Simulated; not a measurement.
# Ag2Ir: one candidate structure, part 2 of 2

Aim: relax Ag2Ir from this start, marcasite type (Pnnm, No. 58), and see where it ends.

DFT PBE, scalar-relativistic, plane waves, PAW. Earlier steps stand in the parts before.

**4. The relaxation**

Contents of input.yaml:

```yaml
crystal:
  lattice:
    - [-1.3455045148, 2.1360591166, 4.321882747]
    - [1.3455045148, -2.1360591166, 4.321882747]
    - [1.3455045148, 2.1360591166, -4.321882747]
  atoms:
    - { symbol: Ag, position: [0.3364001492, 0.3364001492, 0.0] }
    - { symbol: Ag, position: [0.6635998508, 0.6635998508, 0.0] }
    - { symbol: Ir, position: [0.0, 0.0, 0.0] }
basis:
  ecutwfc: 420
kpoints:
  mp_grid: { grid: [20, 20, 20] }
hamiltonian:
  xc: pbe
scf:
  occupations: { method: gaussian, width: 0.1 }
output:
  forces: true
  stress: true
  eigenvalues: true
relax:
  adjacent_minimum: "off"
  f_tol: 0.01
  max_steps: 80
  cell: { stress_tol: 0.05 }
```

On the command line:

```sh
$ dft run input.yaml --threads 1 --pin off --max-ram 2560MiB --backend cpu --events-out ev --progress --plain --runs-dir out
```

What it wrote:

```text
Warning: RAYON_NUM_THREADS=1 ignored (pool sized by the plan → 1); use --threads N
basis.fft_grid_basis auto: the FFT boxes are laid along the combinations [[1, 0, 1], [0, 1, 1], [0, 0, 1]] of the cell's own vectors, 4.272, 2.691 and 5.005 Å long. The dense box has 30×18×36 points. Along the cell's own vectors, as sized, it would have 36×36×36, 2.40 times as many. Of the 8 symmetry operations that the crystal satisfies within crystal.symmetry.tolerance (time reversal apart; of a slab, those that keep its plane) the dense box along the cell's own vectors carries 8, and the one as laid loses 6 of those. basis.fft_grid_basis: typed keeps the cell's own vectors: state it where this run's energies or levels are differenced outside the engine with another run's, or held beside a run that keeps those vectors.
Engine: dft, x86_64-unknown-linux-gnu
Pseudopotentials: kind: paw
Pseudopotential: Ag, paw, valence charge 19, recommended cutoff 420 eV (normal), Ag.paw
Pseudopotential: Ir, paw, valence charge 17, recommended cutoff 420 eV (normal), Ir.paw
Functional definition: PBE
  parameter kappa = 0.804
  parameter beta = 0.06672455060314922
  exchange = pbe_x(kappa = kappa, mu = beta*pi^2/3)
  correlation = pbe_c(beta = beta)
Crystal: 3 atoms, lattice volume = 49.686 Å³
Basis set: ecut = 420 eV, 981 PW (Γ), FFT grids on a1+a3, a2+a3, a3, exchange–correlation on 60×36×72 points (8 copies of the dense FFT grid, shifted against one another)
Bands: 33, of which v1, the nominal top of the filled ones, is band 28 counted from 1 (27 counted from 0)
Symmetry: 8 space group operations
Space group: Immm (ITA 71), of the structure as read, at distance tolerance 3.7e-5 Å
k-points: 1166 of 8000
Non-local potential: Ag, projectors of the file, l = 0: 3, l = 1: 2, l = 2: 2, l = 3: 1
Non-local potential: Ir, projectors of the file, l = 0: 3, l = 1: 2, l = 2: 2, l = 3: 1
PAW form: soft (Blöchl's): semilocal exchange-correlation on the pseudo side does not see the compensation charge
PAW one-centre angular grid: Ag, 590 points (default); XC on 64 Gauss nodes
PAW one-centre angular grid: Ir, 590 points (default); XC on 64 Gauss nodes
Initial density: superposition of atomic densities (neutral atoms: chi_scale 0, normalization atom), corrected by the library's trained network
Initial wavefunctions: pseudopotential atomic-orbital guess
Functional: x = pbe(κ = 0.804, μ = 0.2195149727645171), c = pbe(β = 0.06672455060314922)
SCF iter   1: F=—  HF=-27115.110804 eV  |F-HF|=—  |Δ(HF+E_count)|=         —  Δρ=9.64e-3  dr2=3.58e-2  ethr=1.77e-3  ⟨swp⟩=5.0  Hψ=126115  notcnv=0
preconditioner: auto → Kerker (q_TF=auto, 2.775 Å⁻¹)  [metal: Δε(μ)=0.001 eV  Ē_g=9.241 eV  σ=0.100 eV  W_gap=0.01  n_scr=18 (ndim 8)  ℏωp=29.3 eV  f_vac=0.000  D(μ)=1.47/eV (n_scr^D=6)]
SCF iter   2: F=—  HF=-27115.104105 eV  |F-HF|=—  |Δ(HF+E_count)|=   6.70e-3  Δρ=4.54e-3  dr2=1.05e-2  ethr=6.51e-5  ⟨swp⟩=1.1  Hψ=47962  notcnv=0
SCF iter   3: F=—  HF=-27115.101217 eV  |F-HF|=—  |Δ(HF+E_count)|=   2.89e-3  Δρ=8.23e-4  dr2=3.93e-4  ethr=1.92e-5  ⟨swp⟩=2.1  Hψ=57893  notcnv=0
SCF iter   4: F=—  HF=-27115.101125 eV  |F-HF|=—  |Δ(HF+E_count)|=   9.22e-5  Δρ=2.08e-4  dr2=2.38e-5  ethr=7.15e-7  ⟨swp⟩=2.3  Hψ=58932  notcnv=0
SCF iter   5: F=—  HF=-27115.101110 eV  |F-HF|=—  |Δ(HF+E_count)|=   1.44e-5  Δρ=6.63e-5  dr2=2.43e-6  ethr=4.33e-8  ⟨swp⟩=2.5  Hψ=67191  notcnv=0
SCF iter   6: F=—  HF=-27115.101110 eV  |F-HF|=—  |Δ(HF+E_count)|=   1.62e-7  Δρ=2.02e-5  dr2=1.52e-7  ethr=4.42e-9  ⟨swp⟩=2.5  Hψ=56128  notcnv=0
SCF iter   7: F=-27115.101110 eV  HF=-27115.101110 eV  |F-HF|=1.69e-9  |Δ(HF+E_count)|=   2.19e-8  Δρ=4.66e-6  dr2=8.25e-9  ethr=1.82e-10  ⟨swp⟩=6.8  Hψ=136829  notcnv=0
SCF 1 converged in 7 iterations: F = -27115.101110 eV  dr2 = 8.25e-9
relax step   1: F+E_penalty+E_count = -27115.10110995 eV  Δ(F+E_penalty+E_count) = +0.000e0 eV  max|allowed force component| = 5.697e-2 eV/Å  Δτ_max = 0.0000 Å  P = -0.124 GPa  Ω = 49.686 Å³  (7 SCF iters, dr2 threshold 1.00e-7 eV, accepted)
Crystal: 3 atoms, lattice volume = 49.683 Å³
Basis set: ecut = 420 eV, 989 PW (Γ), FFT grids on a1+a3, a2+a3, a3, exchange–correlation on 60×36×72 points (8 copies of the dense FFT grid, shifted against one another)
Initial density: handed on by an earlier stage of this run
Initial wavefunctions: those handed on with the density
iter 1 solved again at ethr=1.60e-6 eV; its pass at ethr=3.10e-3 eV (dr2=8.81e-4 eV) is discarded
SCF iter   1: F=—  HF=-27115.102493 eV  |F-HF|=—  |Δ(HF+E_count)|=         —  Δρ=1.19e-3  dr2=8.39e-4  ethr=1.60e-6  ⟨swp⟩=2.0  Hψ=178375  notcnv=0
preconditioner: auto → Kerker (q_TF=auto, 2.775 Å⁻¹)  [metal: Δε(μ)=0.002 eV  Ē_g=9.232 eV  σ=0.100 eV  W_gap=0.01  n_scr=18 (ndim 8)  ℏωp=29.3 eV  f_vac=0.000  D(μ)=1.47/eV (n_scr^D=6)]
SCF iter   2: F=—  HF=-27115.102405 eV  |F-HF|=—  |Δ(HF+E_count)|=   8.78e-5  Δρ=5.84e-4  dr2=2.66e-4  ethr=1.52e-6  ⟨swp⟩=1.0  Hψ=38478  notcnv=0
SCF iter   3: F=—  HF=-27115.102366 eV  |F-HF|=—  |Δ(HF+E_count)|=   3.98e-5  Δρ=1.14e-4  dr2=1.69e-5  ethr=4.83e-7  ⟨swp⟩=1.1  Hψ=38669  notcnv=0
SCF iter   4: F=—  HF=-27115.102363 eV  |F-HF|=—  |Δ(HF+E_count)|=   3.05e-6  Δρ=4.46e-5  dr2=1.22e-6  ethr=3.08e-8  ⟨swp⟩=1.6  Hψ=42113  notcnv=0
iter 5 did not close the SCF: its close was put off for the readings that it lacked (scf_convergence_deferred on its scf_iter line)
SCF iter   5: F=-27115.102362 eV  HF=-27115.102362 eV  |F-HF|=2.72e-8  |Δ(HF+E_count)|=   3.25e-7  Δρ=9.77e-6  dr2=5.78e-8  ethr=2.21e-9  ⟨swp⟩=2.2  Hψ=57816  notcnv=0
SCF iter   6: F=-27115.102362 eV  HF=-27115.102362 eV  |F-HF|=1.04e-9  |Δ(HF+E_count)|=   8.00e-9  Δρ=1.86e-6  dr2=2.51e-9  ethr=1.05e-10  ⟨swp⟩=2.0  Hψ=119280  notcnv=0
SCF 2 converged in 6 iterations: F = -27115.102362 eV  dr2 = 2.51e-9
relax step   2: F+E_penalty+E_count = -27115.10236218 eV  Δ(F+E_penalty+E_count) = -1.252e-3 eV  max|allowed force component| = 4.489e-2 eV/Å  Δτ_max = 0.0098 Å  P = +0.020 GPa  Ω = 49.683 Å³  energy of the carried Pulay correction = +1.356e-6 eV  (6 SCF iters, dr2 threshold 3.00e-7 eV, accepted)
Crystal: 3 atoms, lattice volume = 49.698 Å³
iter 1 solved again at ethr=2.59e-8 eV; its pass at ethr=3.10e-3 eV (dr2=1.42e-5 eV) is discarded
SCF iter   1: F=—  HF=-27115.102564 eV  |F-HF|=—  |Δ(HF+E_count)|=         —  Δρ=2.14e-4  dr2=1.46e-5  ethr=2.59e-8  ⟨swp⟩=2.8  Hψ=164142  notcnv=0
preconditioner: auto → Kerker (q_TF=auto, 2.775 Å⁻¹)  [metal: Δε(μ)=0.008 eV  Ē_g=9.222 eV  σ=0.100 eV  W_gap=0.05  n_scr=18 (ndim 8)  ℏωp=29.3 eV  f_vac=0.000  D(μ)=1.50/eV (n_scr^D=6)]
SCF iter   2: F=—  HF=-27115.102570 eV  |F-HF|=—  |Δ(HF+E_count)|=   5.42e-6  Δρ=1.27e-4  dr2=6.35e-6  ethr=2.59e-8  ⟨swp⟩=1.0  Hψ=38478  notcnv=0
SCF iter   3: F=—  HF=-27115.102569 eV  |F-HF|=—  |Δ(HF+E_count)|=   2.79e-7  Δρ=1.93e-5  dr2=4.39e-7  ethr=1.15e-8  ⟨swp⟩=1.0  Hψ=38626  notcnv=0
iter 4 did not close the SCF: its close was put off for the readings that it lacked (scf_convergence_deferred on its scf_iter line)
SCF iter   4: F=-27115.102569 eV  HF=-27115.102569 eV  |F-HF|=1.31e-8  |Δ(HF+E_count)|=   1.10e-7  Δρ=6.91e-6  dr2=2.37e-8  ethr=7.99e-10  ⟨swp⟩=2.0  Hψ=52127  notcnv=0
iter 5 did not close the SCF: its close was put off for the readings that it lacked (scf_convergence_deferred on its scf_iter line)
SCF iter   5: F=-27115.102569 eV  HF=-27115.102569 eV  |F-HF|=1.67e-9  |Δ(HF+E_count)|=   4.64e-9  Δρ=2.28e-6  dr2=2.25e-9  ethr=4.31e-11  ⟨swp⟩=2.1  Hψ=62030  notcnv=0
SCF iter   6: F=-27115.102569 eV  HF=-27115.102569 eV  |F-HF|=3.64e-11  |Δ(HF+E_count)|=  4.84e-10  Δρ=5.95e-7  dr2=1.69e-10  ethr=4.09e-12  ⟨swp⟩=1.4  Hψ=106930  notcnv=0
SCF 3 converged in 6 iterations: F = -27115.102569 eV  dr2 = 1.69e-10
relax step   3: F+E_penalty+E_count = -27115.10256926 eV  Δ(F+E_penalty+E_count) = -2.071e-4 eV  max|allowed force component| = 5.544e-4 eV/Å  Δτ_max = 0.0046 Å  P = -0.005 GPa  Ω = 49.698 Å³  energy of the carried Pulay correction = -5.651e-6 eV  (6 SCF iters, dr2 threshold 1.26e-7 eV, accepted)
Initial wavefunctions: pseudopotential atomic-orbital guess (no wavefunctions were taken with the density)
iter 1 solved again at ethr=1.29e-8 eV; its pass at ethr=3.10e-3 eV (dr2=7.09e-6 eV) is discarded
SCF iter   1: F=—  HF=-27115.102545 eV  |F-HF|=—  |Δ(HF+E_count)|=         —  Δρ=3.42e-5  dr2=3.29e-8  ethr=1.29e-8  ⟨swp⟩=3.1  Hψ=228841  notcnv=0
preconditioner: auto → Kerker (q_TF=auto, 2.775 Å⁻¹)  [metal: Δε(μ)=0.008 eV  Ē_g=9.222 eV  σ=0.100 eV  W_gap=0.04  n_scr=18 (ndim 8)  ℏωp=29.3 eV  f_vac=0.000  D(μ)=1.50/eV (n_scr^D=6)]
SCF iter   2: F=—  HF=-27115.102541 eV  |F-HF|=—  |Δ(HF+E_count)|=   3.38e-6  Δρ=1.73e-5  dr2=7.90e-9  ethr=5.99e-11  ⟨swp⟩=2.5  Hψ=65765  notcnv=0
SCF iter   3: F=—  HF=-27115.102542 eV  |F-HF|=—  |Δ(HF+E_count)|=   4.00e-7  Δρ=8.31e-7  dr2=3.85e-11  ethr=1.44e-11  ⟨swp⟩=3.0  Hψ=76526  notcnv=0
iter 4 did not close the SCF: its close was put off for the readings that it lacked (scf_convergence_deferred on its scf_iter line)
SCF iter   4: F=-27115.102542 eV  HF=-27115.102542 eV  |F-HF|=7.28e-12  |Δ(HF+E_count)|=  6.33e-10  Δρ=1.35e-7  dr2=4.42e-12  ethr=1.00e-12  ⟨swp⟩=1.0  Hψ=38478  notcnv=0
iter 5 did not close the SCF: its close was put off for the readings that it lacked (scf_convergence_deferred on its scf_iter line)
SCF iter   5: F=-27115.102542 eV  HF=-27115.102542 eV  |F-HF|=0.00e0  |Δ(HF+E_count)|=  1.09e-11  Δρ=3.42e-8  dr2=5.39e-13  ethr=1.00e-12  ⟨swp⟩=1.0  Hψ=38478  notcnv=0
iter 6 did not close the SCF: its close was put off for the readings that it lacked (scf_convergence_deferred on its scf_iter line)
SCF iter   6: F=-27115.102542 eV  HF=-27115.102542 eV  |F-HF|=3.64e-12  |Δ(HF+E_count)|=  3.64e-12  Δρ=1.06e-8  dr2=8.32e-14  ethr=1.00e-12  ⟨swp⟩=1.0  Hψ=38478  notcnv=0
iter 7 did not close the SCF: its close was put off for the readings that it lacked (scf_convergence_deferred on its scf_iter line)
SCF iter   7: F=-27115.102542 eV  HF=-27115.102542 eV  |F-HF|=3.64e-12  |Δ(HF+E_count)|=  3.64e-12  Δρ=3.16e-9  dr2=6.22e-15  ethr=1.00e-12  ⟨swp⟩=1.0  Hψ=38478  notcnv=0
SCF iter   8: F=-27115.102542 eV  HF=-27115.102542 eV  |F-HF|=7.28e-12  |Δ(HF+E_count)|=  3.64e-12  Δρ=6.68e-10  dr2=1.48e-16  ethr=1.00e-12  ⟨swp⟩=2.0  Hψ=99865  notcnv=0
SCF 4 converged in 8 iterations: F = -27115.102542 eV  dr2 = 1.48e-16
relax step   4: F+E_penalty+E_count = -27115.10254159 eV  Δ(F+E_penalty+E_count) = +2.767e-5 eV  max|allowed force component| = 5.626e-4 eV/Å  Δτ_max = 0.0000 Å  P = -0.004 GPa  Ω = 49.698 Å³  stress off target by 4.63e-2 GPa  SCF on the basis re-selected at this cell (its energy is not comparable with the rows above)  (8 SCF iters)
basis re-selected at this cell: Δ(F+E_penalty+E_count) = +2.767e-5 eV, ΔP = +0.001 GPa vs the last step (what re-selecting the basis moved, of the pressure what is left beyond the Pulay correction that the steps carried, after the strain that the cell walked since its last selection, with what the two solves' SCF thresholds leave and, on support functions, any second-order correction that the steps lacked; it is no measure of the basis error at this ecutwfc). This SCF's stress stands 4.63e-2 GPa from its target on what of the cell is left free (relax.cell.stress_tol is 5.00e-2 GPa) and its largest allowed force component is 5.63e-4 eV/Å (relax.f_tol is 1.00e-2 eV/Å): within both
SCF converged after 8 iterations
Free energy (F): -27115.102542 eV
Harris-Foulkes:  -27115.102542 eV  (|F-HF|=7.28e-12)
Internal energy: -27115.095053 eV  (E = F + TS)
E sigma→0 (E₀):  -27115.098798 eV
Entropy (-TS):   -0.007488 eV (-2.496 meV/atom)
Fermi energy:    18.592249 eV
--- Per-component energies (eV) ---
  E_band       = -589.858680
  E_kinetic    = 1676.159617
  E_local      = -5589.743167  (includes V_loc(G=0)·N_el)
  E_nonlocal   = 233.615402
  E_hartree    = 2456.061607
  E_xc         = -636.613867
  E_vxc        = -768.435102  (∫ρ·V_xc dr)
  E_paw        = -17026.801919  (= ΣΔE_a)
  E_vpaw       = -1053.579358  (= ΣTr[D̂ρ^β])
  E_aug_tail   = 0.000713  (compensation charges beyond the density's cutoff)
  E_ewald      = -8227.773439
  E_smearing   = -0.007488  (= −TS)
  E_closure    = 0.000000  (closes the sum)
  Σ components = -27115.102542   (vs F -27115.102542, Δ=0.00e0)
--- Forces (eV/Å), atoms counted from 1 ---
  atom   1  Ag     0.00000000     0.00000000    -0.00056257
  atom   2  Ag     0.00000000     0.00000000     0.00056257
  atom   3  Ir     0.00000000     0.00000000     0.00000000
  max |Σ_I F_I| component: 2.52e-29 eV/Å
--- Stress (GPa, compression-positive) ---
        0.020322       0.000000       0.000000
        0.000000       0.014138       0.000000
        0.000000       0.000000      -0.046307
  P = ⅓ Tr σ = -0.0039 GPa (-0.039 kbar)
--- Band table (eV; the first three rows and the last of 1166) ---
  k-point 0: bands = ["-73.0935", "-73.0802", "-72.8205", "-36.5823", "-36.5742", "-36.5165", "-36.5110", "-36.4957", "-36.4945", "-29.7447", "-29.5819", "-29.5616", "10.4976", "12.7459", "12.9813", "13.7474", "14.0294", "14.1058", "14.2142", "14.6302", "14.8240", "15.3481", "15.4511", "15.7783", "16.1459", "16.2969", "18.7599", "18.9808", "22.1896", "23.0100", "24.1939", "25.3229", "25.6978"]
  k-point 1: bands = ["-73.0929", "-73.0799", "-72.8199", "-36.5812", "-36.5739", "-36.5165", "-36.5161", "-36.4997", "-36.4950", "-29.7566", "-29.5807", "-29.5604", "10.5916", "12.8045", "13.0416", "13.7435", "14.0012", "14.1158", "14.1558", "14.7013", "14.8282", "15.2982", "15.4064", "15.5487", "16.3634", "16.3943", "18.6557", "18.9009", "22.3185", "23.0846", "23.9936", "24.7673", "26.3678"]
  k-point 2: bands = ["-73.0913", "-73.0790", "-72.8180", "-36.5781", "-36.5730", "-36.5302", "-36.5174", "-36.5136", "-36.4935", "-29.7911", "-29.5775", "-29.5570", "10.8666", "12.9753", "13.2116", "13.7292", "13.8697", "14.1071", "14.1333", "14.6745", "14.9834", "15.1578", "15.2348", "15.4129", "16.5138", "16.7134", "18.3837", "18.6770", "22.6687", "23.2842", "23.6197", "24.1793", "27.3049"]
  k-point 1165: bands = ["-73.0894", "-73.0840", "-72.8209", "-36.5878", "-36.5466", "-36.5229", "-36.5148", "-36.5110", "-36.4907", "-29.7446", "-29.5815", "-29.5628", "12.0375", "12.3730", "12.7192", "12.7803", "13.5902", "13.8997", "14.4214", "15.0154", "15.1077", "15.1498", "15.5530", "15.6448", "15.9919", "17.9743", "18.1697", "18.9305", "18.9981", "19.7432", "25.4633", "29.4562", "30.7674"]
--- Relaxed structure (3 steps of the walk, 3 accepted, 1 SCFs on fresh bases) ---
  F+E_penalty+E_count = -27115.10254159 eV   max|allowed force component| = 5.626e-4 eV/Å   (the final SCF, on the basis selected at the relaxed cell)
  cell:  # Å, volume = 49.6984 Å³
    - [-1.3385975868713837, 2.141759962216757, 4.33373049848981]
    - [1.3385975868713837, -2.141759962216757, 4.33373049848981]
    - [1.3385975868713837, 2.141759962216757, -4.33373049848981]
  atoms:
    - { symbol: Ag, position: [0.33579668479389324, 0.33579668479389324, 2.628845358603307e-33] }
    - { symbol: Ag, position: [0.6642033152061066, 0.6642033152061066, 5.258275666596468e-33] }
    - { symbol: Ir, position: [-7.427048415123034e-36, 3.3000990037808687e-34, 3.374369487932099e-34] }
```

It took 3.1 min on 1 thread of INTEL XEON PLATINUM 8581C at 2.30GHz (Emerald Rapids), shared host; peak memory 1.5 GiB.

Relaxation path:

| step | energy from step 1 (eV/cell) | largest force component (eV/Å) | pressure (GPa) | volume (Å³) |
| --- | --- | --- | --- | --- |
| 1 | 0.0000 | 0.0570 | -0.12 | 49.69 |
| 2 | -0.0013 | 0.0449 | 0.02 | 49.68 |
| 3 | -0.0015 | 0.0006 | 0.00 | 49.70 |
| 4 | -0.0014 | 0.0006 | 0.00 | 49.70 |

Step 1 is the start. Step 4 repeats the geometry before it on a plane-wave basis chosen anew for that cell, so its energy need not be comparable with the rows above.

Lengths and angles in the start's conventional setting:

|  | before | after | change |
| --- | --- | --- | --- |
| a (Å) | 2.691 | 2.677 | -0.5 % |
| b (Å) | 4.272 | 4.284 | +0.3 % |
| c (Å) | 8.644 | 8.667 | +0.3 % |
| volume (Å³/atom) | 16.56 | 16.57 | 0.0 % |
| shortest distance (Å) | 2.691 | 2.677 | -0.5 % |
| space group (0.01 Å) | Immm | Immm | same |

Forces and stress were held to the start's 8 operations: a distortion of lower symmetry was not tested.

**5. Results**

The summary covers parts 1 to 2. Changes of volume or cell count from the first structure of part 1.

Formation energies count from the elements, computed with the same settings in runs not shown here.

| quantity | value |
| --- | --- |
| cell (conventional) | a = 2.677 Å, b = 4.284 Å, c = 8.667 Å, α = 90.00°, β = 90.00°, γ = 90.00° |
| space group | Immm (No. 71) |
| volume | 16.57 Å³/atom |
| gap on the mesh | none (metal) |
| formation energy from the elements | +0.439 eV/atom |

**Reading.** The structure ended in another space group than at the start: Pnnm to Immm. The formation energy of +0.44 eV/atom is positive, so the elements lie lower than this structure; another structure of the compound can lie lower. The runs treat Ir without spin-orbit coupling.
